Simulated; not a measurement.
Consider vertical energies of changing the electron count of C₃H₇ClSi, SMILES ClC[SiH]1CC1 (the DFT code, driven from Python).

`run_ip.py`:
```python
import logging
import sys

import dft

logging.basicConfig(stream=sys.stdout, format="%(levelname)s %(message)s")
logger = logging.getLogger("dft_job")
logger.setLevel(logging.INFO)

BASIS_SET = "def2-SVPD"
FUNCTIONAL = "r2scan0"


def single_point(molecule, charge=0, unpaired=0):
    calc = (
        molecule.calculation()
        .basis(gaussian=BASIS_SET)
        .functional(FUNCTIONAL)
    )
    if charge:
        calc = calc.charge(charge)
    if unpaired:
        calc = calc.spin("collinear", total=unpaired)
    report = calc.run().report
    if report["published_state_doubts"]:
        print("  doubts:", report["published_state_doubts"])
    return report["free_energy_ev"]

GEOMETRY = """
Cl   -2.64000    0.40760    1.58420
C    -0.91790    0.44580    1.43560
Si   -0.44720   -0.57440    0.00850
C     1.42570   -0.27430   -0.55470
C     0.29410    0.18520   -1.50150
H    -0.59880    1.50650    1.33170
H    -0.49050    0.07650    2.38810
H    -0.64610   -2.01740    0.01010
H     1.89540   -1.17220   -0.75710
H     1.90570    0.44580    0.04940
H     0.13110   -0.35330   -2.38680
H     0.16530    1.26890   -1.57340
"""

mol = dft.Crystal.molecule()
for line in GEOMETRY.strip().splitlines():
    symbol, *xyz = line.split()
    mol = mol.atom(symbol, [float(v) for v in xyz])

parent = single_point(mol, 0, 0)
cation = single_point(mol, 1, 1)
logger.info(f"E(N)   = {parent:.5f} eV")
logger.info(f"E(N-1) = {cation:.5f} eV  (1 unpaired)")
logger.info(f"vertical ionisation energy {cation - parent:.3f} eV")
```

What does it cost to change the electron count at this fixed geometry?

At this unrelaxed geometry removing an electron costs 8.19 eV.

The output:

`python run_ip.py` gives:
```text
INFO E(N)   = -23611.61226 eV
INFO E(N-1) = -23603.41749 eV  (1 unpaired)
INFO vertical ionisation energy 8.195 eV
```

Total energies depend on the basis set; only differences at equal settings carry meaning. The geometry is a force-field or estimated start, not a minimum of this method, and the basis set is short of its limit. All parts are taken at fixed geometry, without zero-point energy. At an unrelaxed start these energies can be a whole eV from those at the minimum, and a small affinity can change sign. The whole script took 51 s on 1 thread of Arm Neoverse V1 (shared host), peak memory 0.66 GiB.
